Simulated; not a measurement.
# HSe (charge -1): ladder of basis sets in Python

How does the energy of HSe (charge -1) converge with the basis? A script is to give a ladder of basis sets; the system is HSe (charge -1).

Computed with an electronic-structure code, driven from Python. The levels of theory stand in the script.

## (1) The system

Bond lengths: Se1–H2 1.536 Å.

The script holds or builds the structure itself.

## (2) The code

The input, basis.py:

```python
"""Basis-set convergence for HSe(-)."""

import dft as az

geometry_ang = [
    ("Se", (0.7682, 0.0, 0.0)),
    ("H", (-0.7682, 0.0, 0.0)),
]
molecule = az.Crystal.molecule()
for symbol, xyz in geometry_ang:
    molecule = molecule.atom(symbol, xyz)

calc = molecule.calculation().functional("PBE0").charge(-1)

energies = {}
for basis in ["cc-pVDZ", "cc-pVTZ", "cc-pVQZ"]:
    summary = calc.basis(gaussian=basis).run(threads=1, pin="off").report
    size = summary["n_frozen"] + summary["n_occupied"][0] + summary["n_virtual"][0]
    energies[basis] = (summary["reference_energy_ev"] / 27.211386246, summary["free_energy_ev"] / 27.211386246)
    print(f"{basis:14s} {size:4d} orbitals  reference {energies[basis][0]:14.6f} Ha  total {energies[basis][1]:14.6f} Ha")

last = energies["cc-pVQZ"][1]
for basis, (_, total) in energies.items():
    print(f"{basis:14s} lies {27.211386 * (total - last):9.4f} eV above cc-pVQZ")
```

## (3) What the engine is handed

The engine receives this input (first run):

```yaml
crystal:
  periodic: [false, false, false]
  atoms:
    - { symbol: Se, position_ang: [0.7682, 0.0, 0.0] }
    - { symbol: H, position_ang: [-0.7682, 0.0, 0.0] }
basis:
  gaussian:
    orbitals: cc-pVDZ
hamiltonian:
  xc: pbe0
total_charge: -1.0
```

## (4) Running it

On the command line:

```bash
$ python basis.py
```

What it wrote:

```text
cc-pVDZ          32 orbitals  reference   -2401.859655 Ha  total   -2401.859655 Ha
cc-pVTZ          57 orbitals  reference   -2401.947655 Ha  total   -2401.947655 Ha
cc-pVQZ          98 orbitals  reference   -2401.954418 Ha  total   -2401.954418 Ha
cc-pVDZ        lies    2.5786 eV above cc-pVQZ
cc-pVTZ        lies    0.1840 eV above cc-pVQZ
cc-pVQZ        lies    0.0000 eV above cc-pVQZ
```

Run time: 2.7 s. Hardware: 1 thread of Arm Neoverse V1, shared host; peak memory 0.19 GiB.

## (5) What changed from run to run

The engine's inputs for the other runs:

Run 2, against run 1:

```diff
@@ -8 +8 @@
-    orbitals: cc-pVDZ
+    orbitals: cc-pVTZ
```

Run 3, against run 1:

```diff
@@ -8 +8 @@
-    orbitals: cc-pVDZ
+    orbitals: cc-pVQZ
```

Lines on the test bed's own set-up are left out of the output.

## (6) The runs side by side

The 3 runs, in the order started:

```
run    basis  energy (eV)  SCF cycles  CPU time (s)
  1  cc-pVDZ  -65357.9308          14          0.59
  2  cc-pVTZ  -65360.3254          12          0.55
  3  cc-pVQZ  -65360.5094          12             1
```

## (7) Results

| quantity | value |
| --- | --- |
| runs compared | 3 |
| change of the total from set to set | -2.395, -0.184 eV |

What this shows: Against cc-pVDZ: cc-pVTZ -88.0 mHa and cc-pVQZ -94.8 mHa. The last step alone is -6.76 mHa. From the first set to the last the time grows from 0.6 to 1.0 s. What to keep in mind:
- The geometry is a force-field or estimated start, not a minimum of this method, and the last set is no limit. Much of the fall in a total is atomic energy, which cancels in bond and reaction energies.
- Anions want diffuse functions, which this basis lacks.
